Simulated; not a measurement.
# TlPd2: a trial structure relaxed, part 2 of 3

Where does TlPd2 go from the start given, MoSi2 (C11b) type (I4/mmm, No. 139)?

DFT PBE, scalar-relativistic, plane waves, PAW. The steps go on from the part before.

**3. Full relaxation**

input.yaml reads:

```yaml
crystal:
  lattice:
    - [-1.7522770003, 1.7522770003, 4.2985545163]
    - [1.7522770003, -1.7522770003, 4.2985545163]
    - [1.7522770003, 1.7522770003, -4.2985545163]
  atoms:
    - { symbol: Tl, position: [0.0, 0.0, 0.0] }
    - { symbol: Pd, position: [0.665, 0.665, 0.0] }
    - { symbol: Pd, position: [0.335, 0.335, 0.0] }
basis:
  ecutwfc: 420
kpoints:
  mp_grid: { grid: [18, 18, 18] }
hamiltonian:
  xc: pbe
scf:
  occupations: { method: gaussian, width: 0.1 }
output:
  forces: true
  stress: true
  eigenvalues: true
relax:
  adjacent_minimum: "off"
  f_tol: 0.01
  max_steps: 80
  cell: { stress_tol: 0.05 }
```

Run with:

```
dft run input.yaml --threads 1 --pin off --max-ram 2560MiB --backend cpu --events-out ev --progress --plain --runs-dir out
```

The log of the run:

```text
Warning: RAYON_NUM_THREADS=1 ignored (pool sized by the plan → 1); use --threads N
basis.fft_grid_basis auto: the FFT boxes are laid along the combinations [[1, 0, 1], [0, 1, 1], [0, 0, 1]] of the cell's own vectors, 3.505, 3.505 and 4.962 Å long. The dense box has 24×24×36 points. Along the cell's own vectors, as sized, it would have 36×36×36, 2.25 times as many. Of the 16 symmetry operations that the crystal satisfies within crystal.symmetry.tolerance (time reversal apart; of a slab, those that keep its plane) the dense box along the cell's own vectors carries 16, and the one as laid loses 12 of those. basis.fft_grid_basis: typed keeps the cell's own vectors: state it where this run's energies or levels are differenced outside the engine with another run's, or held beside a run that keeps those vectors.
Engine: dft, aarch64-unknown-linux-gnu
[... 4 set-up lines as earlier in the session ...]
  parameter kappa = 0.804
  parameter beta = 0.06672455060314922
  exchange = pbe_x(kappa = kappa, mu = beta*pi^2/3)
  correlation = pbe_c(beta = beta)
Crystal: 3 atoms, lattice volume = 52.794 Å³
Basis set: ecut = 420 eV, 1039 PW (Γ), FFT grids on a1+a3, a2+a3, a3, exchange–correlation on 48×48×72 points (8 copies of the dense FFT grid, shifted against one another)
Bands: 30, of which v1, the nominal top of the filled ones, is band 25 counted from 1 (24 counted from 0)
[... 1 set-up line as earlier in the session ...]
Space group: I4/mmm (ITA 139), of the structure as read, at distance tolerance 3.8e-5 Å
k-points: 480 of 5832
Non-local potential: Tl, projectors of the file, l = 0: 2, l = 1: 2, l = 2: 2, l = 3: 1
Non-local potential: Pd, projectors of the file, l = 0: 2, l = 1: 2, l = 2: 2, l = 3: 1
PAW form: soft (Blöchl's): semilocal exchange-correlation on the pseudo side does not see the compensation charge
PAW one-centre angular grid: Tl, 590 points (default); XC on 64 Gauss nodes
PAW one-centre angular grid: Pd, 590 points (default); XC on 64 Gauss nodes
Initial density: superposition of atomic densities (neutral atoms: chi_scale 0, normalization atom), corrected by the library's trained network
Initial wavefunctions: pseudopotential atomic-orbital guess
Functional: x = pbe(κ = 0.804, μ = 0.2195149727645171), c = pbe(β = 0.06672455060314922)
SCF iter   1: F=—  HF=-25390.211298 eV  |F-HF|=—  |Δ(HF+E_count)|=         —  Δρ=3.01e-3  dr2=5.47e-3  ethr=1.77e-3  ⟨swp⟩=5.3  Hψ=57248  notcnv=0
preconditioner: auto → Kerker (q_TF=auto, 2.695 Å⁻¹)  [metal: Δε(μ)=0.007 eV  Ē_g=11.042 eV  σ=0.100 eV  W_gap=0.04  n_scr=14 (ndim 8)  ℏωp=29.4 eV  f_vac=0.000  D(μ)=1.24/eV (n_scr^D=10)]
SCF iter   2: F=—  HF=-25390.211328 eV  |F-HF|=—  |Δ(HF+E_count)|=   3.00e-5  Δρ=1.72e-3  dr2=1.80e-3  ethr=1.12e-5  ⟨swp⟩=1.5  Hψ=19349  notcnv=0
SCF iter   3: F=—  HF=-25390.211031 eV  |F-HF|=—  |Δ(HF+E_count)|=   2.96e-4  Δρ=3.70e-4  dr2=1.33e-4  ethr=3.67e-6  ⟨swp⟩=2.5  Hψ=19786  notcnv=0
SCF iter   4: F=—  HF=-25390.210994 eV  |F-HF|=—  |Δ(HF+E_count)|=   3.73e-5  Δρ=1.08e-4  dr2=8.36e-6  ethr=2.72e-7  ⟨swp⟩=2.3  Hψ=19740  notcnv=0
SCF iter   5: F=—  HF=-25390.210999 eV  |F-HF|=—  |Δ(HF+E_count)|=   5.34e-6  Δρ=2.66e-5  dr2=4.60e-7  ethr=1.71e-8  ⟨swp⟩=2.1  Hψ=20507  notcnv=0
SCF iter   6: F=-25390.210999 eV  HF=-25390.210999 eV  |F-HF|=1.62e-8  |Δ(HF+E_count)|=   2.79e-8  Δρ=8.58e-6  dr2=5.23e-8  ethr=2.04e-10  ⟨swp⟩=6.7  Hψ=57970  notcnv=0
SCF 1 converged in 6 iterations: F = -25390.210999 eV  dr2 = 5.23e-8
relax step   1: F+E_penalty+E_count = -25390.21099941 eV  Δ(F+E_penalty+E_count) = +0.000e0 eV  max|allowed force component| = 1.141e-1 eV/Å  Δτ_max = 0.0000 Å  P = +2.373 GPa  Ω = 52.794 Å³  (6 SCF iters, dr2 threshold 1.00e-7 eV, accepted)
Crystal: 3 atoms, lattice volume = 55.155 Å³
Basis set: ecut = 420 eV, 1079 PW (Γ), FFT grids on a1+a3, a2+a3, a3, exchange–correlation on 48×48×72 points (8 copies of the dense FFT grid, shifted against one another)
Initial density: handed on by an earlier stage of this run
Initial wavefunctions: those handed on with the density
iter 1 solved again at ethr=5.95e-5 eV; its pass at ethr=3.10e-3 eV (dr2=2.92e-2 eV) is discarded
SCF iter   1: F=—  HF=-25390.213981 eV  |F-HF|=—  |Δ(HF+E_count)|=         —  Δρ=6.16e-3  dr2=2.92e-2  ethr=5.95e-5  ⟨swp⟩=1.0  Hψ=79574  notcnv=0
preconditioner: auto → Kerker (q_TF=auto, 2.675 Å⁻¹)  [metal: Δε(μ)=0.008 eV  Ē_g=10.714 eV  σ=0.100 eV  W_gap=0.04  n_scr=14 (ndim 8)  ℏωp=28.7 eV  f_vac=0.000  D(μ)=1.29/eV (n_scr^D=10)]
SCF iter   2: F=—  HF=-25390.209622 eV  |F-HF|=—  |Δ(HF+E_count)|=   4.36e-3  Δρ=3.11e-3  dr2=7.67e-3  ethr=5.95e-5  ⟨swp⟩=1.0  Hψ=14400  notcnv=0
SCF iter   3: F=—  HF=-25390.207992 eV  |F-HF|=—  |Δ(HF+E_count)|=   1.63e-3  Δρ=7.25e-4  dr2=5.81e-4  ethr=1.57e-5  ⟨swp⟩=1.2  Hψ=14483  notcnv=0
SCF iter   4: F=—  HF=-25390.207884 eV  |F-HF|=—  |Δ(HF+E_count)|=   1.08e-4  Δρ=1.98e-4  dr2=2.67e-5  ethr=1.19e-6  ⟨swp⟩=2.1  Hψ=18536  notcnv=0
SCF iter   5: F=—  HF=-25390.207898 eV  |F-HF|=—  |Δ(HF+E_count)|=   1.36e-5  Δρ=4.29e-5  dr2=1.15e-6  ethr=5.44e-8  ⟨swp⟩=2.0  Hψ=19241  notcnv=0
SCF iter   6: F=-25390.207898 eV  HF=-25390.207898 eV  |F-HF|=1.33e-8  |Δ(HF+E_count)|=   9.36e-8  Δρ=1.19e-5  dr2=7.58e-8  ethr=6.12e-10  ⟨swp⟩=5.0  Hψ=57782  notcnv=0
SCF 2 converged in 6 iterations: F = -25390.207898 eV  dr2 = 7.58e-8
relax step   2: F+E_penalty+E_count = -25390.20789786 eV  Δ(F+E_penalty+E_count) = +3.102e-3 eV  max|allowed force component| = 5.749e-2 eV/Å  Δτ_max = 0.0148 Å  P = -2.791 GPa  Ω = 55.155 Å³  energy of the carried Pulay correction = -9.675e-4 eV  (6 SCF iters, dr2 threshold 3.00e-7 eV, rejected (line search))
Crystal: 3 atoms, lattice volume = 53.644 Å³
Basis set: ecut = 420 eV, 1055 PW (Γ), FFT grids on a1+a3, a2+a3, a3, exchange–correlation on 48×48×72 points (8 copies of the dense FFT grid, shifted against one another)
iter 1 solved again at ethr=2.60e-5 eV; its pass at ethr=3.10e-3 eV (dr2=1.27e-2 eV) is discarded
SCF iter   1: F=—  HF=-25390.223317 eV  |F-HF|=—  |Δ(HF+E_count)|=         —  Δρ=3.76e-3  dr2=1.14e-2  ethr=2.60e-5  ⟨swp⟩=1.0  Hψ=66124  notcnv=0
preconditioner: auto → Kerker (q_TF=auto, 2.687 Å⁻¹)  [metal: Δε(μ)=0.002 eV  Ē_g=10.914 eV  σ=0.100 eV  W_gap=0.01  n_scr=14 (ndim 8)  ℏωp=29.1 eV  f_vac=0.000  D(μ)=1.33/eV (n_scr^D=10)]
SCF iter   2: F=—  HF=-25390.221631 eV  |F-HF|=—  |Δ(HF+E_count)|=   1.69e-3  Δρ=1.89e-3  dr2=3.07e-3  ethr=2.32e-5  ⟨swp⟩=1.0  Hψ=14400  notcnv=0
SCF iter   3: F=—  HF=-25390.221012 eV  |F-HF|=—  |Δ(HF+E_count)|=   6.18e-4  Δρ=4.13e-4  dr2=1.81e-4  ethr=6.27e-6  ⟨swp⟩=1.2  Hψ=14703  notcnv=0
SCF iter   4: F=—  HF=-25390.220983 eV  |F-HF|=—  |Δ(HF+E_count)|=   2.91e-5  Δρ=1.09e-4  dr2=6.47e-6  ethr=3.69e-7  ⟨swp⟩=2.0  Hψ=18684  notcnv=0
SCF iter   5: F=—  HF=-25390.220997 eV  |F-HF|=—  |Δ(HF+E_count)|=   1.36e-5  Δρ=2.24e-5  dr2=3.61e-7  ethr=1.32e-8  ⟨swp⟩=2.1  Hψ=19008  notcnv=0
SCF iter   6: F=—  HF=-25390.220997 eV  |F-HF|=—  |Δ(HF+E_count)|=   4.98e-7  Δρ=5.68e-6  dr2=1.80e-8  ethr=7.37e-10  ⟨swp⟩=2.2  Hψ=19421  notcnv=0
SCF iter   7: F=—  HF=-25390.220997 eV  |F-HF|=—  |Δ(HF+E_count)|=   2.36e-9  Δρ=1.21e-6  dr2=6.78e-10  ethr=3.67e-11  ⟨swp⟩=2.0  Hψ=21787  notcnv=0
SCF iter   8: F=—  HF=-25390.220997 eV  |F-HF|=—  |Δ(HF+E_count)|=  2.26e-10  Δρ=4.25e-7  dr2=1.16e-10  ethr=1.38e-12  ⟨swp⟩=2.0  Hψ=21837  notcnv=0
SCF iter   9: F=-25390.220997 eV  HF=-25390.220997 eV  |F-HF|=7.28e-12  |Δ(HF+E_count)|=  7.28e-12  Δρ=9.17e-8  dr2=4.19e-12  ethr=1.00e-12  ⟨swp⟩=5.0  Hψ=59502  notcnv=0
SCF 3 converged in 9 iterations: F = -25390.220997 eV  dr2 = 4.19e-12
relax step   3: F+E_penalty+E_count = -25390.22099738 eV  Δ(F+E_penalty+E_count) = -9.998e-3 eV  max|allowed force component| = 1.469e-2 eV/Å  Δτ_max = 0.0105 Å  P = +0.244 GPa  Ω = 53.644 Å³  energy of the carried Pulay correction = -3.531e-4 eV  (9 SCF iters, accepted)
Crystal: 3 atoms, lattice volume = 53.744 Å³
iter 1 solved again at ethr=4.69e-7 eV; its pass at ethr=3.10e-3 eV (dr2=2.30e-4 eV) is discarded
SCF iter   1: F=—  HF=-25390.221781 eV  |F-HF|=—  |Δ(HF+E_count)|=         —  Δρ=5.04e-4  dr2=8.07e-5  ethr=4.69e-7  ⟨swp⟩=2.0  Hψ=64703  notcnv=0
preconditioner: auto → Kerker (q_TF=auto, 2.687 Å⁻¹)  [metal: Δε(μ)=0.004 eV  Ē_g=10.903 eV  σ=0.100 eV  W_gap=0.03  n_scr=14 (ndim 8)  ℏωp=29.1 eV  f_vac=0.000  D(μ)=1.31/eV (n_scr^D=10)]
SCF iter   2: F=—  HF=-25390.221777 eV  |F-HF|=—  |Δ(HF+E_count)|=   3.37e-6  Δρ=2.71e-4  dr2=2.31e-5  ethr=1.65e-7  ⟨swp⟩=1.0  Hψ=14400  notcnv=0
SCF iter   3: F=—  HF=-25390.221772 eV  |F-HF|=—  |Δ(HF+E_count)|=   5.60e-6  Δρ=4.09e-5  dr2=9.90e-7  ethr=4.71e-8  ⟨swp⟩=2.3  Hψ=21007  notcnv=0
iter 4 did not close the SCF: its close was put off for the readings that it lacked (scf_convergence_deferred on its scf_iter line)
SCF iter   4: F=-25390.221772 eV  HF=-25390.221772 eV  |F-HF|=1.75e-8  |Δ(HF+E_count)|=   1.74e-7  Δρ=1.15e-5  dr2=5.82e-8  ethr=2.02e-9  ⟨swp⟩=2.0  Hψ=18775  notcnv=0
iter 5 did not close the SCF: its close was put off for the readings that it lacked (scf_convergence_deferred on its scf_iter line)
SCF iter   5: F=-25390.221772 eV  HF=-25390.221772 eV  |F-HF|=6.55e-10  |Δ(HF+E_count)|=   7.45e-9  Δρ=2.84e-6  dr2=3.29e-9  ethr=1.19e-10  ⟨swp⟩=2.1  Hψ=23083  notcnv=0
SCF iter   6: F=-25390.221772 eV  HF=-25390.221772 eV  |F-HF|=6.91e-11  |Δ(HF+E_count)|=  1.49e-10  Δρ=5.83e-7  dr2=1.64e-10  ethr=6.72e-12  ⟨swp⟩=1.0  Hψ=38840  notcnv=0
SCF 4 converged in 6 iterations: F = -25390.221772 eV  dr2 = 1.64e-10
relax step   4: F+E_penalty+E_count = -25390.22177163 eV  Δ(F+E_penalty+E_count) = -7.743e-4 eV  max|allowed force component| = 2.287e-2 eV/Å  Δτ_max = 0.0002 Å  P = -0.043 GPa  Ω = 53.744 Å³  energy of the carried Pulay correction = -3.945e-4 eV  (6 SCF iters, dr2 threshold 3.00e-7 eV, accepted)
Crystal: 3 atoms, lattice volume = 53.745 Å³
iter 1 solved again at ethr=3.36e-7 eV; its pass at ethr=3.10e-3 eV (dr2=1.65e-4 eV) is discarded
SCF iter   1: F=—  HF=-25390.222529 eV  |F-HF|=—  |Δ(HF+E_count)|=         —  Δρ=7.90e-4  dr2=1.55e-4  ethr=3.36e-7  ⟨swp⟩=2.1  Hψ=78075  notcnv=0
preconditioner: auto → Kerker (q_TF=auto, 2.687 Å⁻¹)  [metal: Δε(μ)=0.004 eV  Ē_g=10.898 eV  σ=0.100 eV  W_gap=0.02  n_scr=14 (ndim 8)  ℏωp=29.1 eV  f_vac=0.000  D(μ)=1.29/eV (n_scr^D=10)]
SCF iter   2: F=—  HF=-25390.222512 eV  |F-HF|=—  |Δ(HF+E_count)|=   1.73e-5  Δρ=4.35e-4  dr2=5.37e-5  ethr=3.16e-7  ⟨swp⟩=1.0  Hψ=14400  notcnv=0
SCF iter   3: F=—  HF=-25390.222501 eV  |F-HF|=—  |Δ(HF+E_count)|=   1.09e-5  Δρ=5.52e-5  dr2=1.28e-6  ethr=1.10e-7  ⟨swp⟩=2.6  Hψ=24173  notcnv=0
iter 4 did not close the SCF: its close was put off for the readings that it lacked (scf_convergence_deferred on its scf_iter line)
SCF iter   4: F=-25390.222501 eV  HF=-25390.222501 eV  |F-HF|=5.81e-8  |Δ(HF+E_count)|=   2.47e-8  Δρ=1.16e-5  dr2=1.05e-7  ethr=2.62e-9  ⟨swp⟩=2.3  Hψ=21768  notcnv=0
iter 5 did not close the SCF: its close was put off for the readings that it lacked (scf_convergence_deferred on its scf_iter line)
SCF iter   5: F=-25390.222501 eV  HF=-25390.222501 eV  |F-HF|=9.04e-9  |Δ(HF+E_count)|=   1.69e-8  Δρ=3.86e-6  dr2=1.40e-8  ethr=2.14e-10  ⟨swp⟩=2.5  Hψ=23416  notcnv=0
SCF iter   6: F=-25390.222501 eV  HF=-25390.222501 eV  |F-HF|=1.67e-10  |Δ(HF+E_count)|=   2.05e-9  Δρ=1.36e-6  dr2=6.94e-10  ethr=2.85e-11  ⟨swp⟩=2.0  Hψ=40629  notcnv=0
SCF 5 converged in 6 iterations: F = -25390.222501 eV  dr2 = 6.94e-10
relax step   5: F+E_penalty+E_count = -25390.22250096 eV  Δ(F+E_penalty+E_count) = -7.293e-4 eV  max|allowed force component| = 1.587e-2 eV/Å  Δτ_max = 0.0018 Å  P = -0.154 GPa  Ω = 53.745 Å³  energy of the carried Pulay correction = -3.948e-4 eV  (6 SCF iters, dr2 threshold 2.15e-7 eV, accepted)
Crystal: 3 atoms, lattice volume = 53.654 Å³
iter 1 solved again at ethr=3.78e-7 eV; its pass at ethr=3.10e-3 eV (dr2=1.85e-4 eV) is discarded
SCF iter   1: F=—  HF=-25390.222691 eV  |F-HF|=—  |Δ(HF+E_count)|=         —  Δρ=4.66e-4  dr2=9.85e-5  ethr=3.78e-7  ⟨swp⟩=2.0  Hψ=63680  notcnv=0
preconditioner: auto → Kerker (q_TF=auto, 2.687 Å⁻¹)  [metal: Δε(μ)=0.002 eV  Ē_g=10.908 eV  σ=0.100 eV  W_gap=0.01  n_scr=14 (ndim 8)  ℏωp=29.1 eV  f_vac=0.000  D(μ)=1.27/eV (n_scr^D=10)]
SCF iter   2: F=—  HF=-25390.222684 eV  |F-HF|=—  |Δ(HF+E_count)|=   7.15e-6  Δρ=2.48e-4  dr2=2.81e-5  ethr=2.01e-7  ⟨swp⟩=1.0  Hψ=14400  notcnv=0
SCF iter   3: F=—  HF=-25390.222678 eV  |F-HF|=—  |Δ(HF+E_count)|=   5.77e-6  Δρ=5.46e-5  dr2=2.62e-6  ethr=5.74e-8  ⟨swp⟩=1.0  Hψ=14413  notcnv=0
SCF iter   4: F=—  HF=-25390.222678 eV  |F-HF|=—  |Δ(HF+E_count)|=   4.99e-7  Δρ=1.58e-5  dr2=2.24e-7  ethr=5.35e-9  ⟨swp⟩=2.5  Hψ=19295  notcnv=0
iter 5 did not close the SCF: its close was put off for the readings that it lacked (scf_convergence_deferred on its scf_iter line)
SCF iter   5: F=-25390.222678 eV  HF=-25390.222678 eV  |F-HF|=6.69e-9  |Δ(HF+E_count)|=   4.56e-8  Δρ=4.56e-6  dr2=1.41e-8  ethr=4.56e-10  ⟨swp⟩=2.6  Hψ=24317  notcnv=0
SCF iter   6: F=-25390.222678 eV  HF=-25390.222678 eV  |F-HF|=2.47e-10  |Δ(HF+E_count)|=   2.98e-9  Δρ=1.13e-6  dr2=7.19e-10  ethr=2.88e-11  ⟨swp⟩=2.0  Hψ=42848  notcnv=0
the search or the solves at the SCF's close seem to have found levels that the self-consistency loop had missed (the run counts 1). By its estimate they hold under 1e-12 electrons; where the run keeps them, the occupations were computed again with them
SCF 6 converged in 6 iterations: F = -25390.222678 eV  dr2 = 7.19e-10
relax step   6: F+E_penalty+E_count = -25390.22267756 eV  Δ(F+E_penalty+E_count) = -1.766e-4 eV  max|allowed force component| = 5.813e-4 eV/Å  Δτ_max = 0.0021 Å  P = +0.003 GPa  Ω = 53.654 Å³  energy of the carried Pulay correction = -3.574e-4 eV  (6 SCF iters, dr2 threshold 9.65e-8 eV, accepted)
Initial wavefunctions: pseudopotential atomic-orbital guess (no wavefunctions were taken with the density)
iter 1 solved again at ethr=1.33e-8 eV; its pass at ethr=3.10e-3 eV (dr2=6.52e-6 eV) is discarded
SCF iter   1: F=—  HF=-25390.222934 eV  |F-HF|=—  |Δ(HF+E_count)|=         —  Δρ=1.74e-4  dr2=5.45e-7  ethr=1.33e-8  ⟨swp⟩=3.4  Hψ=93971  notcnv=0
preconditioner: auto → Kerker (q_TF=auto, 2.687 Å⁻¹)  [metal: Δε(μ)=0.006 eV  Ē_g=10.910 eV  σ=0.100 eV  W_gap=0.03  n_scr=14 (ndim 8)  ℏωp=29.1 eV  f_vac=0.000  D(μ)=1.27/eV (n_scr^D=10)]
SCF iter   2: F=—  HF=-25390.222986 eV  |F-HF|=—  |Δ(HF+E_count)|=   5.14e-5  Δρ=8.83e-5  dr2=1.34e-7  ethr=1.11e-9  ⟨swp⟩=1.2  Hψ=15902  notcnv=0
SCF iter   3: F=—  HF=-25390.223000 eV  |F-HF|=—  |Δ(HF+E_count)|=   1.45e-5  Δρ=3.70e-6  dr2=8.19e-10  ethr=2.74e-10  ⟨swp⟩=2.5  Hψ=24336  notcnv=0
SCF iter   4: F=—  HF=-25390.223000 eV  |F-HF|=—  |Δ(HF+E_count)|=   1.93e-8  Δρ=3.81e-7  dr2=6.73e-11  ethr=1.67e-12  ⟨swp⟩=2.1  Hψ=22561  notcnv=0
iter 5 did not close the SCF: its close was put off for the readings that it lacked (scf_convergence_deferred on its scf_iter line)
SCF iter   5: F=-25390.223000 eV  HF=-25390.223000 eV  |F-HF|=7.28e-12  |Δ(HF+E_count)|=  1.46e-11  Δρ=8.06e-8  dr2=6.11e-12  ethr=1.00e-12  ⟨swp⟩=1.0  Hψ=14400  notcnv=0
iter 6 did not close the SCF: its close was put off for the readings that it lacked (scf_convergence_deferred on its scf_iter line)
SCF iter   6: F=-25390.223000 eV  HF=-25390.223000 eV  |F-HF|=3.64e-12  |Δ(HF+E_count)|=  7.28e-12  Δρ=2.03e-8  dr2=3.82e-13  ethr=1.00e-12  ⟨swp⟩=1.0  Hψ=14400  notcnv=0
iter 7 did not close the SCF: its close was put off for the readings that it lacked (scf_convergence_deferred on its scf_iter line)
SCF iter   7: F=-25390.223000 eV  HF=-25390.223000 eV  |F-HF|=3.64e-12  |Δ(HF+E_count)|=  3.64e-12  Δρ=4.20e-9  dr2=9.09e-15  ethr=1.00e-12  ⟨swp⟩=1.0  Hψ=14400  notcnv=0
iter 8 did not close the SCF: its close was put off for the readings that it lacked (scf_convergence_deferred on its scf_iter line)
SCF iter   8: F=-25390.223000 eV  HF=-25390.223000 eV  |F-HF|=7.28e-12  |Δ(HF+E_count)|=  3.64e-12  Δρ=1.10e-9  dr2=5.95e-16  ethr=1.00e-12  ⟨swp⟩=1.0  Hψ=14400  notcnv=0
SCF iter   9: F=-25390.223000 eV  HF=-25390.223000 eV  |F-HF|=0.00e0  |Δ(HF+E_count)|=    0.00e0  Δρ=3.49e-10  dr2=6.22e-17  ethr=1.00e-12  ⟨swp⟩=1.9  Hψ=32832  notcnv=0
SCF 7 converged in 9 iterations: F = -25390.223000 eV  dr2 = 6.22e-17
relax step   7: F+E_penalty+E_count = -25390.22300029 eV  Δ(F+E_penalty+E_count) = -3.227e-4 eV  max|allowed force component| = 6.066e-4 eV/Å  Δτ_max = 0.0000 Å  P = -0.003 GPa  Ω = 53.654 Å³  stress off target by 7.22e-3 GPa  SCF on the basis re-selected at this cell (its energy is not comparable with the rows above)  (9 SCF iters)
basis re-selected at this cell: Δ(F+E_penalty+E_count) = -3.227e-4 eV, ΔP = -0.006 GPa vs the last step (what re-selecting the basis moved, of the pressure what is left beyond the Pulay correction that the steps carried, after the strain that the cell walked since its last selection, with what the two solves' SCF thresholds leave and, on support functions, any second-order correction that the steps lacked; it is no measure of the basis error at this ecutwfc). This SCF's stress stands 7.22e-3 GPa from its target on what of the cell is left free (relax.cell.stress_tol is 5.00e-2 GPa) and its largest allowed force component is 6.07e-4 eV/Å (relax.f_tol is 1.00e-2 eV/Å): within both
SCF converged after 9 iterations
Free energy (F): -25390.223000 eV
Harris-Foulkes:  -25390.223000 eV  (|F-HF|=0.00e0)
Internal energy: -25390.216636 eV  (E = F + TS)
E sigma→0 (E₀):  -25390.219818 eV
Entropy (-TS):   -0.006364 eV (-2.121 meV/atom)
Fermi energy:    16.603372 eV
--- Per-component energies (eV) ---
  E_band       = -295.667153
  E_kinetic    = 1368.013006
  E_local      = -4785.834864  (includes V_loc(G=0)·N_el)
  E_nonlocal   = 753.814587
  E_hartree    = 1937.349336
  E_xc         = -566.323542
  E_vxc        = -563.631759  (∫ρ·V_xc dr)
  E_paw        = -17671.909981  (= ΣΔE_a)
  E_vpaw       = -942.727214  (= ΣTr[D̂ρ^β])
  E_aug_tail   = 0.000418  (compensation charges beyond the density's cutoff)
  E_ewald      = -6425.325598
  E_smearing   = -0.006364  (= −TS)
  E_closure    = -0.000000  (closes the sum)
  Σ components = -25390.223000   (vs F -25390.223000, Δ=0.00e0)
--- Forces (eV/Å), atoms counted from 1 ---
  atom   1  Tl    -0.00000000    -0.00000000    -0.00000000
  atom   2  Pd     0.00000000    -0.00000000     0.00060659
  atom   3  Pd    -0.00000000     0.00000000    -0.00060659
  max |Σ_I F_I| component: 1.73e-18 eV/Å
--- Stress (GPa, compression-positive) ---
       -0.007216       0.000000      -0.000000
        0.000000      -0.007216       0.000000
        0.000000      -0.000000       0.004943
  P = ⅓ Tr σ = -0.0032 GPa (-0.032 kbar)
--- Band table (eV; the first three rows and the last of 480) ---
  k-point 0: bands = ["-67.2630", "-67.2393", "-33.0887", "-33.0341", "-33.0341", "-32.9772", "-32.9571", "-32.9571", "4.8305", "5.0269", "5.2659", "5.2798", "5.2798", "7.0676", "12.6187", "12.9819", "13.9661", "14.1728", "14.1918", "14.1918", "14.4264", "14.4264", "14.7894", "15.5588", "18.2290", "19.6855", "23.9575", "23.9575", "25.1002", "25.9604"]
  k-point 1: bands = ["-67.2626", "-67.2395", "-33.0887", "-33.0349", "-33.0338", "-32.9758", "-32.9595", "-32.9571", "4.8500", "5.0379", "5.2550", "5.2681", "5.2729", "7.1480", "12.6675", "13.0181", "13.7565", "14.0209", "14.1158", "14.3966", "14.4276", "14.5002", "14.8447", "15.5949", "18.3750", "19.7319", "22.8781", "23.6484", "25.1911", "25.6371"]
  k-point 2: bands = ["-67.2617", "-67.2403", "-33.0888", "-33.0369", "-33.0326", "-32.9720", "-32.9663", "-32.9572", "4.9070", "5.0682", "5.2221", "5.2361", "5.2535", "7.3877", "12.8102", "13.1211", "13.4047", "13.9391", "14.0196", "14.3202", "14.4352", "14.7092", "14.9597", "15.6719", "18.7944", "19.8736", "21.4950", "22.9625", "24.1510", "24.8884"]
  k-point 479: bands = ["-67.2588", "-67.2434", "-33.0393", "-33.0393", "-33.0371", "-33.0295", "-32.9518", "-32.9518", "4.8113", "4.9349", "5.2614", "5.2614", "5.2759", "8.1510", "11.2355", "13.0478", "13.4413", "13.7713", "13.7713", "14.0492", "14.8069", "15.4602", "15.4602", "15.6632", "15.8644", "20.7014", "20.7014", "25.1208", "25.9983", "27.8656"]
--- Relaxed structure (6 steps of the walk, 5 accepted, 1 SCFs on fresh bases) ---
  F+E_penalty+E_count = -25390.22300029 eV   max|allowed force component| = 6.066e-4 eV/Å   (the final SCF, on the basis selected at the relaxed cell)
  cell:  # Å, volume = 53.6544 Å³
    - [-1.7455326527202348, 1.7455326527202348, 4.4023991084909735]
    - [1.7455326527202348, -1.7455326527202348, 4.4023991084909735]
    - [1.7455326527202348, 1.7455326527202348, -4.4023991084909735]
  atoms:
    - { symbol: Tl, position: [3.573185059916085e-20, 3.5731850599160845e-20, 4.9373691605669794e-36] }
    - { symbol: Pd, position: [0.6657927017352394, 0.6657927017352394, 1.7147752303979785e-35] }
    - { symbol: Pd, position: [0.3342072982647608, 0.3342072982647608, -1.615886769999068e-35] }
```

Wall time 5 min (1 thread of Arm Neoverse V1, shared host); peak memory 0.77 GiB.

The steps of the relaxation:

| step | energy from step 1 (eV/cell) | largest force component (eV/Å) | pressure (GPa) | volume (Å³) |
| --- | --- | --- | --- | --- |
| 1 | 0.0000 | 0.1141 | 2.37 | 52.79 |
| 2 | 0.0031 | 0.0575 | -2.79 | 55.16 |
| 3 | -0.0100 | 0.0147 | 0.24 | 53.64 |
| 4 | -0.0108 | 0.0229 | -0.04 | 53.74 |
| 5 | -0.0115 | 0.0159 | -0.15 | 53.75 |
| 6 | -0.0117 | 0.0006 | 0.00 | 53.65 |
| 7 | -0.0120 | 0.0006 | 0.00 | 53.65 |

Step 1 is the start. Step 7 repeats the geometry before it on a plane-wave basis chosen anew for that cell, so its energy need not be comparable with the rows above. Step 2 was tried and not accepted.

Lengths and angles in the start's conventional setting:

|  | before | after | change |
| --- | --- | --- | --- |
| a (Å) | 3.505 | 3.491 | -0.4 % |
| b (Å) | 3.505 | 3.491 | -0.4 % |
| c (Å) | 8.597 | 8.805 | +2.4 % |
| volume (Å³/atom) | 17.60 | 17.88 | +1.6 % |
| shortest distance (Å) | 2.837 | 2.868 | +1.1 % |
| space group (0.01 Å) | I4/mmm | I4/mmm | same |

Forces and stress were held to the start's 16 operations: a distortion of lower symmetry was not tested.

(Continued in part 3 of 3.)
